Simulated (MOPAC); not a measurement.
**A workflow on TiCl4 (SMILES [Cl][Ti]([Cl])([Cl])[Cl])**

We compute a structure relaxation (singlet TiCl4, PM6-D3), then vibrational wavenumbers (singlet TiCl4, PM6-D3), then energy and one-electron properties (singlet TiCl4, PM6-D3), then the excited states (singlet TiCl4, INDO/S(14 orbitals)), then the energy (triplet TiCl4, PM6-D3), then a geometry optimisation (triplet TiCl4, PM6-D3) of Cl4Ti. 

The results are computed with MOPAC 23.2.5.

7 further runs of the same task are left out: 1 that didn't finish, 6 set aside as unsound or not needed.

### 1 The molecule

TiCl4: 5 atoms, total charge 0, spin state singlet. As SMILES, `[Cl][Ti]([Cl])([Cl])[Cl]`. Geometry: a GFN2-xTB relaxation, a rough one for these elements and not checked as a minimum. The run starts from this shape.

Bond lengths: Cl1–Ti2 2.111 Å, Ti2–Cl3 2.112 Å, Ti2–Cl4 2.111 Å, Ti2–Cl5 2.111 Å. Angles: Cl1–Ti2–Cl3 109.5°, Cl1–Ti2–Cl4 109.5°, Cl1–Ti2–Cl5 109.5°, Cl3–Ti2–Cl4 109.4°, Cl3–Ti2–Cl5 109.5°, Cl4–Ti2–Cl5 109.5°.

### 2 A structure relaxation at PM6-D3 (run 1)

calc.mop

```
pm6-d3 cycles=300 bfgs gnorm=0.5 threads=1 aux(precision=6)
Cl4Ti, PM6-D3
[Cl][Ti]([Cl])([Cl])[Cl]
Cl    -1.000410 +1    -0.067700 +1     1.858110 +1
Ti    -0.000240 +1     0.000380 +1     0.000030 +1
Cl     1.709240 +1    -1.236930 +1     0.075630 +1
Cl    -1.294850 +1    -0.681690 +1    -1.521700 +1
Cl     0.586260 +1     1.985940 +1    -0.412070 +1
```

The run is started by

```sh
$ mopac calc.mop
```

calc.out, shortened:

```text
MOPAC v23.2.5
PM6-D3 CALCULATION RESULTS
[...]
 *  GNORM      - EXIT WHEN GRADIENT NORM DROPS BELOW 0.500
[...]
           Empirical Formula: Cl4 Ti  =     5 atoms
      MOLECULAR POINT GROUP   :   Td
[...]
 CYCLE:     1 TIME:   0.016 TIME LEFT:  2.00D  GRAD.:    30.241 HEAT: -174.6396
[...]
 CYCLE:     5 TIME:   0.012 TIME LEFT:  2.00D  GRAD.:     0.858 HEAT: -175.6652
[...]
     SCF FIELD WAS ACHIEVED
[...]
          FINAL HEAT OF FORMATION =       -175.66743 KCAL/MOL =    -734.99252 KJ/MOL
          COSMO AREA              =        152.17 SQUARE ANGSTROMS
          COSMO VOLUME            =        150.16 CUBIC ANGSTROMS
          GRADIENT NORM           =          0.47163          =       0.21092 PER ATOM
          IONIZATION POTENTIAL    =         11.785307 EV
          HOMO LUMO ENERGIES (EV) =        -11.785 -2.954
          NO. OF FILLED LEVELS    =         16
          MOLECULAR WEIGHT        =        189.7120         POINT GROUP:  C1
[...]
              NET ATOMIC CHARGES AND DIPOLE CONTRIBUTIONS
  ATOM NO.   TYPE          CHARGE      No. of ELECS.   s-Pop       p-Pop       d-Pop
    1         Cl          -0.114058        7.1141     1.99160     5.12119     0.00127
    2         Ti           0.453861        3.5461     0.03295     0.78372     2.72947
    3         Cl          -0.113186        7.1132     1.99158     5.12033     0.00127
    4         Cl          -0.113282        7.1133     1.99159     5.12043     0.00127
    5         Cl          -0.113335        7.1133     1.99159     5.12048     0.00127
 DIPOLE           X         Y         Z       TOTAL
 POINT-CHG.     0.007    -0.002    -0.009     0.012
 HYBRID         0.001    -0.001    -0.000     0.001
 SUM            0.008    -0.003    -0.009     0.012
[...]
 * JOB ENDED NORMALLY *
[...]
```

Wall time 0.12 s (1 thread of Intel Xeon Platinum 8259CL at 2.50GHz (Skylake/Cascade Lake), shared host).

Step by step:

| step | energy from the first frame kept (eV) | largest force (eV/Å) |
| --- | --- | --- |
| 0 | 0.0000 | 0.9571 |
| 1 | -0.0422 | 0.1777 |
| 2 | -0.0438 | 0.1032 |
| 3 | -0.0442 | 0.0237 |
| 4 | -0.0445 | 0.0242 |

After the run. Bond lengths: Cl1–Ti2 2.176 Å, Ti2–Cl3 2.175 Å, Ti2–Cl4 2.175 Å, Ti2–Cl5 2.175 Å. Angles: Cl1–Ti2–Cl3 109.6°, Cl1–Ti2–Cl4 109.3°, Cl1–Ti2–Cl5 109.4°, Cl3–Ti2–Cl4 109.6°, Cl3–Ti2–Cl5 109.4°, Cl4–Ti2–Cl5 109.6°.

### 3 The harmonic vibrations at PM6-D3 (run 2)

job.mop

```
PM6-D3 FORCE SINGLET PRECISE THERMO THREADS=1 AUX(PRECISION=6)
frequencies of Cl4Ti
[Cl][Ti]([Cl])([Cl])[Cl]
Cl    -1.028937 1    -0.070265 1     1.917674 1
Ti     0.011155 1    -0.019076 1     0.006653 1
Cl     1.766771 1    -1.299658 1     0.098615 1
Cl    -1.325016 1    -0.724954 1    -1.557836 1
Cl     0.627281 1     2.021369 1    -0.427623 1
```

The run is started by

```sh
$ mopac job.mop
```

job.out, shortened:

```text
MOPAC v23.2.5
PM6-D3 CALCULATION RESULTS
[...]
           Empirical Formula: Cl4 Ti  =     5 atoms
      MOLECULAR POINT GROUP   :   C1
[...]
 DIPOLE           X         Y         Z       TOTAL
 POINT-CHG.     0.011     0.003     0.001     0.012
 HYBRID         0.000     0.001     0.000     0.001
 SUM            0.012     0.004     0.001     0.012
          GRADIENT NORM =   0.47205
[...]
 FREQUENCY            95.20         Ti2 -- Cl4         +25.2% ( 38.0%)      0.0%
[...]
 FREQUENCY            95.54         Ti2 -- Cl3         +25.2% ( 38.0%)      0.0%
[...]
 FREQUENCY           311.36         Cl1 -- Ti2         +25.1% ( 45.7%)    100.0%
[...]
           FORCE CONSTANT IN CARTESIAN COORDINATES (Millidynes/A)
    ATOM   CHEMICAL       X               Y               Z
   NUMBER   SYMBOL  FORCE CONSTANT  FORCE CONSTANT  FORCE CONSTANT
      1      Cl        1.680856        0.109144        0.109470
      2      Ti        2.361349        2.370228        2.370708
      3      Cl        0.284888        1.509173        0.108835
      4      Cl        0.281534        0.461162        1.159910
      5      Cl        0.283350        0.458334        1.160764
[...]
 * JOB ENDED NORMALLY *
[...]
```

Wall time 1.4 s (1 thread of Intel Xeon Platinum 8259CL at 2.50GHz (Skylake/Cascade Lake), shared host).

### 4 The charge distribution at PM6-D3 (run 3)

calc.mop

```
PM6-D3 PI DENSITY SUPER 1SCF AUX(PRECISION=6) THREADS=1


Cl    -1.028937 +1    -0.070265 +1     1.917674 +1
Ti     0.011155 +1    -0.019076 +1     0.006653 +1
Cl     1.766771 +1    -1.299658 +1     0.098615 +1
Cl    -1.325016 +1    -0.724954 +1    -1.557836 +1
Cl     0.627281 +1     2.021369 +1    -0.427623 +1
```

The run is started by

```sh
$ mopac calc.mop
```

calc.out:

```text
MOPAC v23.2.5
PM6-D3 CALCULATION RESULTS

 *  PM6-D3     - CORRECT DISPERSION USING D3 METHOD
 *  1SCF       - DO 1 SCF AND THEN STOP
 *  THREADS=1  - MULTI-THREADING NOT USED
 *  AUX        - OUTPUT AUXILIARY INFORMATION
 *  DENSITY    - FINAL DENSITY MATRIX TO BE PRINTED
 *  SUPER      - PRINT SUPERDELOCALIZABILITIES
 *  PI         - BONDS MATRIX, SPLIT INTO SIGMA-PI-DELL COMPONENTS, TO BE PRINTED
PM6-D3 PI DENSITY SUPER 1SCF AUX(PRECISION=6) THREADS=1

   ATOM   CHEMICAL          X               Y               Z
  NUMBER   SYMBOL      (ANGSTROMS)     (ANGSTROMS)     (ANGSTROMS)

     1      Cl         -1.02893700  *  -0.07026500  *   1.91767400  *
     2      Ti          0.01115500  *  -0.01907600  *   0.00665300  *
     3      Cl          1.76677100  *  -1.29965800  *   0.09861500  *
     4      Cl         -1.32501600  *  -0.72495400  *  -1.55783600  *
     5      Cl          0.62728100  *   2.02136900  *  -0.42762300  *

          CARTESIAN COORDINATES

    NO.       ATOM           X           Y           Z

     1        Cl         -1.0289     -0.0703      1.9177
     2        Ti          0.0112     -0.0191      0.0067
     3        Cl          1.7668     -1.2997      0.0986
     4        Cl         -1.3250     -0.7250     -1.5578
     5        Cl          0.6273      2.0214     -0.4276

           Empirical Formula: Cl4 Ti  =     5 atoms

      MOLECULAR POINT GROUP   :   C1

      RHF CALCULATION, NO. OF DOUBLY OCCUPIED LEVELS = 16

 -------------------------------------------------------------------------------
 PM6-D3 PI DENSITY SUPER 1SCF AUX(PRECISION=6) THREADS=1

     1SCF WAS SPECIFIED, SO BFGS WAS NOT USED
     SCF FIELD WAS ACHIEVED

                              PM6-D3 CALCULATION

          FINAL HEAT OF FORMATION =       -175.66744 KCAL/MOL =    -734.99257 KJ/MOL

          COSMO AREA              =        152.17 SQUARE ANGSTROMS
          COSMO VOLUME            =        150.16 CUBIC ANGSTROMS

          IONIZATION POTENTIAL    =         11.785325 EV
          HOMO LUMO ENERGIES (EV) =        -11.785 -2.954
          NO. OF FILLED LEVELS    =         16
          MOLECULAR WEIGHT        =        189.7120         POINT GROUP:  C1

          MOLECULAR DIMENSIONS (Angstroms)

            Atom       Atom       Distance
           Cl     3   Cl     1     3.55477
           Cl     4   Cl     5     3.55402
           Cl     3   Cl     4     2.50919

          SCF CALCULATIONS        =          1

          WALL-CLOCK TIME         =      0.020 SECONDS
          COMPUTATION TIME        =      0.018 SECONDS

   ATOM   CHEMICAL          X               Y               Z
  NUMBER   SYMBOL      (ANGSTROMS)     (ANGSTROMS)     (ANGSTROMS)

     1      Cl         -1.02893700  *  -0.07026500  *   1.91767400  *
     2      Ti          0.01115500  *  -0.01907600  *   0.00665300  *
     3      Cl          1.76677100  *  -1.29965800  *   0.09861500  *
     4      Cl         -1.32501600  *  -0.72495400  *  -1.55783600  *
     5      Cl          0.62728100  *   2.02136900  *  -0.42762300  *

                             CARTESIAN COORDINATES

   1   Cl       -1.028937000    -0.070265000     1.917674000
   2   Ti        0.011155000    -0.019076000     0.006653000
   3   Cl        1.766771000    -1.299658000     0.098615000
   4   Cl       -1.325016000    -0.724954000    -1.557836000
   5   Cl        0.627281000     2.021369000    -0.427623000

           Empirical Formula: Cl4 Ti  =     5 atoms

      MOLECULAR POINT GROUP   :   C1

                  EIGENVALUES
 -26.78974 -26.78876 -26.78630 -26.52859 -14.10723 -14.10175 -14.09165 -14.08996
 -14.08777 -13.65935 -13.65745 -13.65712 -12.62479 -11.78757 -11.78604 -11.78532
  -2.95411  -2.40406  -2.39955  -2.14584  -2.14159  -2.14025   2.84137   2.84417
   2.84741  85.74561  86.47915  86.48367  86.48445  86.81234  86.81489  87.22658
  87.23066  87.23237  87.62199  87.62488  87.63463  87.89086  87.89528  87.89748
  87.94453  87.94747  88.22191  88.22787  88.23046

           SUPERDELOCALIZABILITIES

 Mulliken electronegativity:        7.369718
 Parr & Pople absolute hardness:    4.415606
 Schuurmann MO shift alpha:        -7.369718

 Ehomo:                           -11.785325
 Elumo:                            -2.954112

  a   n        Dn(r)        De(r)   q(r) - Z(r)

 Cl   1    -0.259590    -1.017091    -7.114056
 Ti   2    -1.064173    -0.123834    -0.817964
 Cl   3    -2.117737    -0.446848    -2.994753
 Cl   4    -1.696468    -1.137041    -8.364125
 Cl   5    -0.790089    -1.176374    -8.196035

 Total:    -5.928056    -3.901188

  a   n        piS(r)

 Cl   1    -0.128854
 Ti   2    -0.420022
 Cl   3    -0.129023
 Cl   4    -0.129197
 Cl   5    -0.128696

 Total:    -0.935792

  a   n       homo-1         homo         lumo       lumo+1

 Cl   1    37.329438    37.516517     0.414815     6.600948
 Ti   2     0.000411     0.000424    98.350655     0.006422
 Cl   3     0.000284     0.000046    98.350871    73.361021
 Cl   4     5.680115     2.725380     0.409819    73.782882
 Cl   5    37.128833     2.781379     0.410317    63.558145

              NET ATOMIC CHARGES AND DIPOLE CONTRIBUTIONS

  ATOM NO.   TYPE          CHARGE      No. of ELECS.   s-Pop       p-Pop       d-Pop
    1         Cl          -0.114049        7.1140     1.99160     5.12118     0.00127
    2         Ti           0.453824        3.5462     0.03299     0.78375     2.72944
    3         Cl          -0.113176        7.1132     1.99158     5.12032     0.00127
    4         Cl          -0.113273        7.1133     1.99159     5.12042     0.00127
    5         Cl          -0.113326        7.1133     1.99159     5.12047     0.00127
 DIPOLE           X         Y         Z       TOTAL
 POINT-CHG.     0.007    -0.002    -0.009     0.012
 HYBRID         0.001    -0.001    -0.000     0.001
 SUM            0.008    -0.003    -0.009     0.012

                     DENSITY MATRIX IS

               S Cl  1   PX Cl  1   PY Cl  1   PZ Cl  1   X2 Cl  1   XZ Cl  1
 ------------------------------------------------------------------------------
  S Cl    1   1.991601
 PX Cl    1  -0.020930   1.717208
 PY Cl    1  -0.001030  -0.001037   1.739170
 PZ Cl    1   0.038473   0.040675   0.002017   1.664800
 X2 Cl    1   0.000117   0.008262  -0.000020   0.001745   0.000127
 XZ Cl    1  -0.000430  -0.013047   0.000379   0.003029  -0.000102   0.000257
 Z2 Cl    1   0.000388  -0.008029  -0.000294  -0.013514  -0.000097   0.000128
[... 33 lines of this table left out ...]
 X2 Cl    5  -0.000152  -0.004679   0.004724   0.001550  -0.000069   0.000121
 XZ Cl    5  -0.001776  -0.001633  -0.008219   0.006737   0.000053   0.000023

               S Cl  1   PX Cl  1   PY Cl  1   PZ Cl  1   X2 Cl  1   XZ Cl  1
 ------------------------------------------------------------------------------
 Z2 Cl    5   0.000581   0.005325   0.005294   0.001696   0.000009  -0.000021
 YZ Cl    5  -0.002506  -0.007085  -0.008154   0.003861  -0.000035   0.000108
 XY Cl    5   0.001645   0.000527   0.004595  -0.006391  -0.000068  -0.000018

              Z2 Cl  1   YZ Cl  1   XY Cl  1    S Ti  2   PX Ti  2   PY Ti  2
 ------------------------------------------------------------------------------
 Z2 Cl    1   0.000343
 YZ Cl    1   0.000031   0.000363
 XY Cl    1   0.000016  -0.000189   0.000182
  S Ti    2   0.001494  -0.000082   0.000045   0.032987
 PX Ti    2  -0.006050   0.000048  -0.000159  -0.000003   0.261398
 PY Ti    2  -0.000361  -0.007800   0.004447   0.000004   0.000039   0.261185
 PZ Ti    2  -0.002678  -0.000214   0.000060  -0.000000  -0.000047   0.000020
[... 30 lines of this table left out ...]
 YZ Cl    5   0.000054   0.000115  -0.000121  -0.000738  -0.001085  -0.001575
 XY Cl    5   0.000110  -0.000115   0.000001   0.001044  -0.007112   0.002305

              PZ Ti  2   X2 Ti  2   XZ Ti  2   Z2 Ti  2   YZ Ti  2   XY Ti  2
 ------------------------------------------------------------------------------
 PZ Ti    2   0.261163
 X2 Ti    2   0.002867   0.541870
 XZ Ti    2  -0.021648   0.003191   0.554706
 Z2 Ti    2   0.008266   0.009726  -0.006829   0.549689
 YZ Ti    2  -0.004766   0.007996   0.009770   0.006711   0.531603
 XY Ti    2  -0.006604  -0.012021   0.004195   0.008293   0.000689   0.551574
  S Cl    3   0.004583   0.012488   0.002796  -0.023508  -0.002041  -0.038917
[... 24 lines of this table left out ...]
 YZ Cl    5  -0.007605   0.000981  -0.000877   0.003681  -0.006409  -0.001186
 XY Cl    5  -0.001079  -0.006059   0.002618   0.003230  -0.001339  -0.004278

               S Cl  3   PX Cl  3   PY Cl  3   PZ Cl  3   X2 Cl  3   XZ Cl  3
 ------------------------------------------------------------------------------
  S Cl    3   1.991583
 PX Cl    3   0.035394   1.676265
 PY Cl    3  -0.025824   0.045645   1.705659
 PZ Cl    3   0.001854  -0.003262   0.002432   1.738399
 X2 Cl    3   0.000157  -0.013062  -0.012426   0.000035   0.000463
 XZ Cl    3   0.000035  -0.000251  -0.000178  -0.014802   0.000018   0.000384
 Z2 Cl    3  -0.000295   0.005210  -0.003274  -0.001400   0.000026   0.000002
[... 18 lines of this table left out ...]
 YZ Cl    5  -0.000768   0.001599  -0.004311  -0.006658   0.000049   0.000105
 XY Cl    5  -0.001994  -0.003629  -0.012474   0.002570   0.000227  -0.000012

              Z2 Cl  3   YZ Cl  3   XY Cl  3    S Cl  4   PX Cl  4   PY Cl  4
 ------------------------------------------------------------------------------
 Z2 Cl    3   0.000091
 YZ Cl    3   0.000005   0.000169
 XY Cl    3   0.000056  -0.000001   0.000163
  S Cl    4  -0.000539  -0.000669  -0.000666   1.991585
 PX Cl    4   0.001236  -0.002800  -0.002662  -0.026927   1.702495
 PY Cl    4   0.000835  -0.000167  -0.005920  -0.014226  -0.019225   1.728677
 PZ Cl    4  -0.005376   0.002471  -0.001575  -0.031544  -0.042456  -0.022360
[... 12 lines of this table left out ...]
 YZ Cl    5   0.000075  -0.000149   0.000051   0.001711   0.005955   0.008303
 XY Cl    5   0.000015   0.000033  -0.000006   0.002542   0.003691   0.011195

              PZ Cl  4   X2 Cl  4   XZ Cl  4   Z2 Cl  4   YZ Cl  4   XY Cl  4
 ------------------------------------------------------------------------------
 PZ Cl    4   1.689245
 X2 Cl    4  -0.001877   0.000234
 XZ Cl    4   0.006553   0.000115   0.000177
 Z2 Cl    4   0.013525  -0.000074  -0.000022   0.000422
 YZ Cl    4   0.003263  -0.000131  -0.000045   0.000024   0.000206
 XY Cl    4  -0.002440  -0.000086  -0.000023  -0.000128   0.000128   0.000233
  S Cl    5   0.014196  -0.000861   0.000830  -0.001360   0.001617   0.002558
[... 6 lines of this table left out ...]
 YZ Cl    5  -0.004541  -0.000002  -0.000050  -0.000169  -0.000001   0.000128
 XY Cl    5   0.004298  -0.000127   0.000041  -0.000024   0.000138   0.000094

               S Cl  5   PX Cl  5   PY Cl  5   PZ Cl  5   X2 Cl  5   XZ Cl  5
 ------------------------------------------------------------------------------
  S Cl    5   1.991586
 PX Cl    5   0.012413   1.731309
 PY Cl    5   0.041126  -0.025612   1.654286
 PZ Cl    5  -0.008757   0.005458   0.017892   1.734873
 X2 Cl    5  -0.000410  -0.007365   0.011534   0.001385   0.000221
 XZ Cl    5  -0.000057   0.003570  -0.000779  -0.004582  -0.000052   0.000138
 Z2 Cl    5  -0.000261   0.002356   0.006108   0.005094   0.000078  -0.000062
 YZ Cl    5  -0.000192  -0.000778   0.000810  -0.017118  -0.000010   0.000138
 XY Cl    5   0.000272  -0.016144  -0.001283  -0.000784   0.000134  -0.000047

              Z2 Cl  5   YZ Cl  5   XY Cl  5
 ------------------------------------------
 Z2 Cl    5   0.000137
 YZ Cl    5  -0.000104   0.000373
 XY Cl    5  -0.000000   0.000058   0.000402

          ATOMIC ORBITAL ELECTRON POPULATIONS

     Atom    s        px        py        pz      x^2-y^2     xz        z^2       yz        xy
    1 Cl   1.99160   1.71721   1.73917   1.66480   0.00013   0.00026   0.00034   0.00036   0.00018
    2 Ti   0.03299   0.26140   0.26119   0.26116   0.54187   0.55471   0.54969   0.53160   0.55157
    3 Cl   1.99158   1.67626   1.70566   1.73840   0.00046   0.00038   0.00009   0.00017   0.00016
    4 Cl   1.99159   1.70249   1.72868   1.68925   0.00023   0.00018   0.00042   0.00021   0.00023
    5 Cl   1.99159   1.73131   1.65429   1.73487   0.00022   0.00014   0.00014   0.00037   0.00040

          SIGMA-PI BOND-ORDER MATRIX

                 S-SIGMA    P-SIGMA      P-PI     D-SIGMA      D-PI      D-DELL
                 Cl  1      Cl  1      Cl  1      Cl  1      Cl  1      Cl  1
------------------------------------------------------------------------------
 S-SIGMA Cl  1   0.012543
 P-SIGMA Cl  1   0.000000   0.199520
   P-PI  Cl  1   0.000000   0.000000   0.302074
 D-SIGMA Cl  1   0.000000   0.000000   0.000000   0.000000
   D-PI  Cl  1   0.000000   0.000000   0.000000   0.000000   0.000000
  D-DELL Cl  1   0.000000   0.000000   0.000000   0.000000   0.000000   0.000000
 S-SIGMA Ti  2   0.000009   0.016182   0.000000   0.000000   0.000000   0.000000
[... 21 lines of this table left out ...]
   D-PI  Cl  5   0.000000   0.000000   0.000000   0.000000   0.000000   0.000000
  D-DELL Cl  5   0.000000   0.000000   0.000000   0.000000   0.000000   0.000000

                 S-SIGMA    P-SIGMA      P-PI     D-SIGMA      D-PI      D-DELL
                 Ti  2      Ti  2      Ti  2      Ti  2      Ti  2      Ti  2
------------------------------------------------------------------------------
 S-SIGMA Ti  2   0.064866
 P-SIGMA Ti  2   0.000000   0.557583
   P-PI  Ti  2   0.000000   0.000000   0.802680
 D-SIGMA Ti  2   0.000000   0.000000   0.000000   0.000000
   D-PI  Ti  2   0.000000   0.000000   0.000000   0.000000   0.000000
  D-DELL Ti  2   0.000000   0.000000   0.000000   0.000000   0.000000   0.000000
 S-SIGMA Cl  3   0.000009   0.011708   0.000000   0.000000   0.000000   0.000000
[... 15 lines of this table left out ...]
   D-PI  Cl  5   0.000000   0.000000   0.000000   0.000000   0.000000   0.000000
  D-DELL Cl  5   0.000000   0.000000   0.000000   0.000000   0.000000   0.000000

                 S-SIGMA    P-SIGMA      P-PI     D-SIGMA      D-PI      D-DELL
                 Cl  3      Cl  3      Cl  3      Cl  3      Cl  3      Cl  3
------------------------------------------------------------------------------
 S-SIGMA Cl  3   0.012567
 P-SIGMA Cl  3   0.000000   0.199526
   P-PI  Cl  3   0.000000   0.000000   0.302626
 D-SIGMA Cl  3   0.000000   0.000000   0.000000   0.000000
   D-PI  Cl  3   0.000000   0.000000   0.000000   0.000000   0.000000
  D-DELL Cl  3   0.000000   0.000000   0.000000   0.000000   0.000000   0.000000
 S-SIGMA Cl  4   0.000008   0.000048   0.000227   0.000000   0.000000   0.000000
[... 9 lines of this table left out ...]
   D-PI  Cl  5   0.000000   0.000000   0.000000   0.000000   0.000000   0.000000
  D-DELL Cl  5   0.000000   0.000000   0.000000   0.000000   0.000000   0.000000

                 S-SIGMA    P-SIGMA      P-PI     D-SIGMA      D-PI      D-DELL
                 Cl  4      Cl  4      Cl  4      Cl  4      Cl  4      Cl  4
------------------------------------------------------------------------------
 S-SIGMA Cl  4   0.012565
 P-SIGMA Cl  4   0.000000   0.199507
   P-PI  Cl  4   0.000000   0.000000   0.302491
 D-SIGMA Cl  4   0.000000   0.000000   0.000000   0.000000
   D-PI  Cl  4   0.000000   0.000000   0.000000   0.000000   0.000000
  D-DELL Cl  4   0.000000   0.000000   0.000000   0.000000   0.000000   0.000000
 S-SIGMA Cl  5   0.000008   0.000048   0.000227   0.000000   0.000000   0.000000
 P-SIGMA Cl  5   0.000048   0.006588   0.011878   0.000000   0.000000   0.000000
   P-PI  Cl  5   0.000227   0.011882   0.021839   0.000000   0.000000   0.000000
 D-SIGMA Cl  5   0.000000   0.000000   0.000000   0.000000   0.000000   0.000000
   D-PI  Cl  5   0.000000   0.000000   0.000000   0.000000   0.000000   0.000000
  D-DELL Cl  5   0.000000   0.000000   0.000000   0.000000   0.000000   0.000000

                 S-SIGMA    P-SIGMA      P-PI     D-SIGMA      D-PI      D-DELL
                 Cl  5      Cl  5      Cl  5      Cl  5      Cl  5      Cl  5
------------------------------------------------------------------------------
 S-SIGMA Cl  5   0.012563
 P-SIGMA Cl  5   0.000000   0.199498
   P-PI  Cl  5   0.000000   0.000000   0.302431
 D-SIGMA Cl  5   0.000000   0.000000   0.000000   0.000000
   D-PI  Cl  5   0.000000   0.000000   0.000000   0.000000   0.000000
  D-DELL Cl  5   0.000000   0.000000   0.000000   0.000000   0.000000   0.000000

 *                    *
 * JOB ENDED NORMALLY *
 *                    *

 TOTAL JOB TIME:             0.03 SECONDS

 == MOPAC DONE ==
```

Wall time 0.06 s (1 thread of Intel Xeon Platinum 8259CL at 2.50GHz (Skylake/Cascade Lake), shared host).

Atomic charges (e):

| atom | program's own |
| --- | --- |
| Cl1 | -0.114 |
| Ti2 | +0.454 |
| Cl3 | -0.113 |
| Cl4 | -0.113 |
| Cl5 | -0.113 |

(Part 1 of 3 ends here.)
